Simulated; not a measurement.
# GaPO: the cost of one run

Computed with an electronic-structure code (DFT PBE+D3(BJ), scalar-relativistic, plane waves, PAW, unless a step's input says otherwise).

3 further runs of the same task are left out: 1 that didn't finish, 2 set aside as unsound or not needed.

## 1. The structure to begin with

Symmetry: P1, No. 1, triclinic system. Conventional cell: a = 3.881 Å, b = 3.881 Å, c = 15.897 Å, α = 90.00°, β = 90.00°, γ = 120.00°. Around Ga (site symmetry 1) lie 1 O at 2.05 Å and 3 P at 2.28 Å. P (site symmetry 1) is surrounded by 1 O at 1.66 Å and 3 Ga at 2.28 Å. O (site symmetry 1) has 1 P at 1.66 Å and 1 Ga at 2.05 Å as nearest neighbours.

As a file:

```cif
data_structure
_symmetry_space_group_name_H-M 'P1'
_symmetry_Int_Tables_number 1
_cell_length_a 3.8812
_cell_length_b 3.8812
_cell_length_c 15.8968
_cell_angle_alpha 90.000
_cell_angle_beta 90.000
_cell_angle_gamma 120.000
_cell_volume 207.38
loop_
_atom_site_label
_atom_site_type_symbol
_atom_site_symmetry_multiplicity
_atom_site_Wyckoff_symbol
_atom_site_fract_x
_atom_site_fract_y
_atom_site_fract_z
_atom_site_occupancy
Ga1 Ga 1 a 0.33333 0.66667 0.27658 1
P1 P 1 a 0.66667 0.33333 0.25162 1
O1 O 1 a 0.50000 0.33333 0.34789 1
```


## 4. Plan of the scan

Atoms count from 1 in the order of the input.

O is moved over the surface cell; relaxed at each place: the height of the adsorbate's atoms; substrate rigid; the origin of the map has the adsorbate above Ga1.

First coordinate, position of O3 along the first surface vector, from above Ga1: 6 values from 0.000 to 0.833, periodic. Second coordinate, position of O3 along the second surface vector, from above Ga1: 6 values from 0.000 to 0.833, periodic.

Relaxed at each point: the height of the adsorbate's atoms; substrate rigid. Points are written as (first, second).

The two vectors of the plane (Å): (3.881, 0.000, 0.000); (-1.941, 3.361, 0.000).

(The set-up runs are not shown.)

## 5. Point (0/6, 0/6) of the map's two axes

The input, input.yaml:

```yaml
crystal:
  lattice:
    - [3.8812079124, 0.0, 0.0]
    - [-1.9406039562, 3.3612246495, 0.0]
    - [0.0, 0.0, 15.8968048773]
  atoms:
    - { symbol: Ga, position: [0.3333333333, 0.6666666667, 0.2765841885] }
    - { symbol: P, position: [0.6666666667, 0.3333333333, 0.2516228909] }
    - { symbol: O, position: [0.3333333333, 0.6666666667, 0.3948469473], spin: 2.0 }
basis:
  ecutwfc: 420
kpoints:
  mp_grid: { grid: [9, 9, 1] }
hamiltonian:
  xc: pbe
  pseudopotentials: { kind: paw, paw: { folder: soft_1 } }
  dispersion: d3bj
scf:
  occupations: { method: gaussian, width: 0.05 }
output:
  forces: true
  eigenvalues: true
  populations: true
magnetization:
  spin_polarized: true
relax:
  adjacent_minimum: "off"
  f_tol: 0.025
  max_steps: 16
  constraints: [{ sites: [0, 1] }, { sites: [2], fix: xy }]
efield:
  axis: 3
  dipole_correction: true
  ramp_width: 0.04
```

Run with:

```
$ dft run input.yaml --threads 1 --pin off --max-ram 3072MiB --backend cpu --events-out ev --progress --plain --runs-dir out
```

What time and memory should one allow on 1 thread of Intel Xeon Platinum 8488C (Sapphire Rapids), shared host?

About 26 s, with a peak of 0.47 GiB.
